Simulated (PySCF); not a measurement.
**CH8AsB2N: NMR shifts and electronic excitations**

What NMR shifts and electronic excitations should CH8AsB2N (`CBB(N)[AsH2]`) show?

Programs: PySCF 2.14.0, with density-fitted response routines of our own. Each step states its level of theory. These are calculated values for one molecule in the gas phase, unless marked as measured. Atoms count from 0, in the outputs and in this text.

### 1 Starting geometry

13 atoms, charge 0, multiplicity 1; geometry from: GFN2-xTB, normal-mode sample at 600 K. It lies 1.51 eV above the xTB minimum.

Bonds of the start (Å): C0–B1 1.57, B1–B2 1.54, B2–N3 1.38, B2–As4 2.06, C0–H5 1.11, C0–H6 1.16, C0–H7 1.17, B1–H8 1.40, N3–H9 1.03, N3–H10 1.11, As4–H11 1.61, As4–H12 1.60.

### 2 Shielding tensors: PBE0/pcSseg-1

What the job is given:

```
{"job": {"kind": "nmr", "xc": "PBE0", "basis": "pcSseg-1"}, "charge": 0, "multiplicity": 1}
C     -1.528392    -0.180488     1.078469
B     -0.626064     0.422685    -0.058876
B      0.565652    -0.313469    -0.698508
N      0.798909    -1.203020    -1.723057
As     2.048808     0.503565     0.467922
H     -1.369081    -1.265204     1.264713
H     -1.088115     0.392425     1.992325
H     -2.667351     0.094532     1.046753
H     -0.656252     1.803852    -0.281992
H      1.576792    -1.606907    -2.262200
H      0.048892    -1.213029    -2.536956
H      1.960242     1.654822    -0.659594
H      0.798078     1.318262     1.041162
```

With the program's defaults for keys left out, this is: GIAO PBE0/pcSseg-1 NMR shielding, non-relativistic, gas phase.

The run is started by

```
$ OMP_NUM_THREADS=1 python probes_run.py task.json out
```

This one command runs all jobs of the session in turn.

The log of the run:

```text
coarse grid: 47768 points
cycle   1  E = -2382.4297550516  dE = -6.096e-01  |g| = 7.930e-01  |ddm| = 3.261e+00
cycle   2  E = -2382.4016051287  dE =  2.815e-02  |g| = 7.215e-01  |ddm| = 1.059e+00
cycle   3  E = -2382.4915201956  dE = -8.992e-02  |g| = 1.515e-01  |ddm| = 7.817e-01
cycle   4  E = -2382.4979754264  dE = -6.455e-03  |g| = 3.326e-02  |ddm| = 2.134e-01
cycle   5  E = -2382.4982603158  dE = -2.849e-04  |g| = 9.730e-03  |ddm| = 3.879e-02
cycle   6  E = -2382.4982823936  dE = -2.208e-05  |g| = 2.259e-03  |ddm| = 9.827e-03
cycle   7  E = -2382.4982837290  dE = -1.335e-06  |g| = 8.936e-04  |ddm| = 3.236e-03
final grid: 100672 points
cycle   8  E = -2382.4983542264  dE =  1.226e-07  |g| = 1.250e-03  |ddm| = 3.029e-03
cycle   9  E = -2382.4983537737  dE =  4.527e-07  |g| = 1.852e-03  |ddm| = 3.187e-03
cycle  10  E = -2382.4983546615  dE = -8.878e-07  |g| = 1.396e-04  |ddm| = 1.797e-03
cycle  11  E = -2382.4983546664  dE = -4.869e-09  |g| = 1.719e-05  |ddm| = 1.274e-04
cycle  12  E = -2382.4983546664  dE = -5.321e-11  |g| = 5.237e-06  |ddm| = 2.243e-05
converged SCF energy = -2382.4983546664

GIAO shielding tensors (ppm)
atom      isotropic    diamagn.    paramagn.     s11        s22        s33       span
  0 C      173.022     251.418     -78.396    161.435    172.334    185.299     23.864
  1 B       55.119     192.340    -137.220    -16.046     56.793    124.611    140.656
  2 B       43.759     197.121    -153.362     -1.381     23.640    109.018    110.399
  3 N      151.361     309.732    -158.371     83.710    147.985    222.388    138.678
  4 As    1923.668    2880.425    -956.757   1487.845   1748.750   2534.409   1046.564
  5 H       30.013      29.901       0.112     25.947     29.669     34.422      8.476
  6 H       28.368      27.958       0.410     23.017     29.275     32.811      9.794
  7 H       28.577      26.653       1.924     24.746     26.288     34.697      9.950
  8 H       23.362      27.633      -4.271     18.825     22.348     28.913     10.089
  9 H       26.216      27.617      -1.400     21.753     23.954     32.941     11.188
 10 H       25.276      26.697      -1.420     18.812     23.628     33.390     14.578
 11 H       28.770      28.261       0.509     21.902     23.136     41.273     19.371
 12 H       28.077      28.922      -0.845     21.933     24.258     38.041     16.108
```

Run time: 28 s. Hardware: 1 thread of Arm Neoverse N1, shared host; peak memory 0.66 GiB.

The references, computed at this level on geometries of the same kind, shield at (ppm): ¹H TMS 31.72, ¹³C TMS 186.9, ¹⁵N NH3 267.7, ¹¹B BF3·OEt2 100.1, ⁷⁵As AsH3 1989. Their shielding less the atom's gives the shift. The references are single molecules in the gas phase, so shifts against H2O, NH3 or PH3 are not on the usual liquid scales. Shifts against hydride references such as AlH4− lie on their own scale. Each atom is listed at this fixed geometry, with no averaging over motion; a spectrum would average atoms that exchange fast.

| atoms | environment | σ (ppm) | δ (ppm) |
| --- | --- | --- | --- |
| C0 | methyl carbon bonded to B | 173.0 | 13.9 |
| H8 | hydrogen on a boron bonded to C, B | 23.36 | 8.36 |
| H10 | hydrogen on a nitrogen bonded to B | 25.28 | 6.44 |
| H9 | hydrogen on a nitrogen bonded to B | 26.22 | 5.50 |
| H12 | hydrogen on an arsenic bonded to B | 28.08 | 3.64 |
| H6 | hydrogen on a methyl carbon bonded to B | 28.37 | 3.35 |
| H7 | hydrogen on a methyl carbon bonded to B | 28.58 | 3.14 |
| H11 | hydrogen on an arsenic bonded to B | 28.77 | 2.95 |
| H5 | hydrogen on a methyl carbon bonded to B | 30.01 | 1.70 |
| B2 | boron bonded to As, B, N | 43.8 | 56.3 |
| B1 | boron bonded to C, B, H | 55.1 | 44.9 |
| N3 | nitrogen bonded to B, 2 H | 151.4 | 116.4 |
| As4 | arsenic bonded to B, 2 H | 1924 | 65 |

The run also stored atomic charges by several schemes (e):

| atoms | Mulliken | IAO | Hirshfeld | ESP fit |
| --- | --- | --- | --- | --- |
| C0 | -0.52 | -0.51 | -0.18 | -0.41 |
| B1 | -0.09 | -0.04 | 0.03 | 0.08 |
| B2 | 0.35 | -0.03 | 0.03 | 0.48 |
| N3 | -0.47 | -0.48 | -0.23 | -0.88 |
| As4 | -0.31 | 0.12 | 0.07 | -0.18 |

Mayer bond orders: C0–B1 1.03, B1–B2 0.99, B2–N3 1.34, B2–As4 0.85.

### 3 Ultraviolet spectrum: B3LYP/def2-SVPD

Same as in step 2 but for these lines:

```diff
@@ -1,2 +1,2 @@
-{"job": {"kind": "nmr", "xc": "PBE0", "basis": "pcSseg-1"}, "charge": 0, "multiplicity": 1}
+{"job": {"kind": "uv", "xc": "B3LYP", "basis": "def2-SVPD", "nstates": 5, "ntriplets": 2}, "charge": 0, "multiplicity": 1}
 C     -1.528392    -0.180488     1.078469
```

With the program's defaults for keys left out, this is: TDDFT B3LYP/def2-SVPD, vertical, gas phase, core orbitals frozen in the response.

The log of the run:

```text
coarse grid: 47768 points
cycle   1  E = -2382.8278389290  dE = -5.533e-01  |g| = 5.074e-01  |ddm| = 7.909e+00
cycle   2  E = -2382.7681917011  dE =  5.965e-02  |g| = 6.799e-01  |ddm| = 2.542e+00
cycle   3  E = -2382.8934715725  dE = -1.253e-01  |g| = 7.517e-02  |ddm| = 1.341e+00
cycle   4  E = -2382.8951611629  dE = -1.690e-03  |g| = 2.644e-02  |ddm| = 1.835e-01
cycle   5  E = -2382.8953117082  dE = -1.505e-04  |g| = 1.125e-02  |ddm| = 8.228e-02
cycle   6  E = -2382.8953444763  dE = -3.277e-05  |g| = 2.140e-03  |ddm| = 2.251e-02
cycle   7  E = -2382.8953458418  dE = -1.366e-06  |g| = 6.193e-04  |ddm| = 6.161e-03
final grid: 100672 points
cycle   8  E = -2382.8953938265  dE = -2.584e-08  |g| = 8.700e-04  |ddm| = 1.833e-02
cycle   9  E = -2382.8953935655  dE =  2.610e-07  |g| = 1.301e-03  |ddm| = 4.669e-03
cycle  10  E = -2382.8953940236  dE = -4.581e-07  |g| = 8.539e-05  |ddm| = 2.960e-03
cycle  11  E = -2382.8953940254  dE = -1.742e-09  |g| = 1.257e-05  |ddm| = 1.761e-04
cycle  12  E = -2382.8953940254  dE = -3.229e-11  |g| = 5.725e-06  |ddm| = 3.366e-05
converged SCF energy = -2382.8953940254

Static polarisability (au): isotropic 91.796, principal 76.008 92.963 106.418

Singlet excitations
state   eV       nm        f      main configurations
  1   4.5395    273.1   0.03522   H->L 0.82, H->L+1 0.12
  2   4.7328    262.0   0.00638   H->L+1 0.84, H->L 0.10
  3   5.2647    235.5   0.00312   H->L+2 0.92
  4   5.5341    224.0   0.03376   H-1->L 0.86
  5   5.9098    209.8   0.02633   H->L+3 0.80, H-1->L+1 0.13

Triplet excitations (Tamm-Dancoff, eV): 3.8864 4.3608
```

It took 36 s on 1 thread of Arm Neoverse N1, shared host; peak memory 0.75 GiB.

The orbitals next to the gap, with their largest atomic shares:

| orbital | eV | atoms |
| --- | --- | --- |
| HOMO−3 | -8.99 | As4 27 %, H12 16 %, B2 14 % |
| HOMO−2 | -8.27 | N3 45 %, As4 13 %, B2 13 % |
| HOMO−1 | -7.59 | As4 28 %, B1 22 %, H8 22 % |
| HOMO | -6.54 | As4 35 %, B2 24 %, B1 16 % |
| LUMO | -1.00 | B1 38 %, As4 19 %, B2 12 % |
| LUMO+1 | -0.73 | B2 28 %, As4 17 %, H11 15 % |
| LUMO+2 | -0.29 | As4 39 %, B2 14 %, H12 10 % |

With each of the 5 states as a Gaussian band of 0.4 eV half-width at 1/e, the curve within the window shown has maxima at 272 nm (ε 1,600), 219 nm (ε 2,000) L/(mol cm). Beyond the last state computed it falls off for lack of states. The curve at chosen wavelengths:

```
 nm  ε (L/mol/cm)
200           687
205          1177
209          1550
214          1884
218          2002
223          1948
228          1702
232          1431
237          1102
241           918
246           839
251           929
255          1089
260          1330
264          1501
269          1629
274          1632
278          1546
283          1355
287          1162
292           908
297           672
301           510
306           346
310           247
315           156
```

Ground-state properties from the same run:

| property | computed |
| --- | --- |
| dipole moment (D) | 2.49 |
| polarisability (Å³) | 13.60 |
| HOMO–LUMO gap (eV) | 5.54 |
| −ε(HOMO) (eV) | 6.54 |

### 4 Summary of results

| quantity | value |
| --- | --- |
| ¹³C shifts against TMS (PBE0/pcSseg-1) | 13.9 ppm |
| ¹H shifts against TMS (PBE0/pcSseg-1) | 8.36, 6.44, 5.50, 3.64, 3.35, 3.14, 2.95, 1.70 ppm |
| ¹¹B shifts against BF3·OEt2 (PBE0/pcSseg-1) | 56.3, 44.9 ppm |
| ¹⁵N shifts against NH3 (PBE0/pcSseg-1) | 116.4 ppm |
| ⁷⁵As shifts against AsH3 (PBE0/pcSseg-1) | 65 ppm |
| lowest singlet (B3LYP/def2-SVPD) | 4.54 eV (273 nm), f = 0.035 |
| lowest triplet | 3.89 eV |

Shifts at one fixed geometry are not the observed spectrum, which averages over the motion. At PBE0/pcSseg-1: The largest span, 1047 ppm, is at As4, where the paramagnetic term is -957 ppm. The lowest singlet, at 4.54 eV, is HOMO→LUMO 0.82, HOMO→LUMO+1 0.12 and is weak. The lowest triplet lies 0.65 eV below the lowest singlet (triplets in Tamm-Dancoff, singlets in full TDDFT). Spin-orbit coupling is left out, which matters for shieldings and couplings at and beside the heavy atoms.
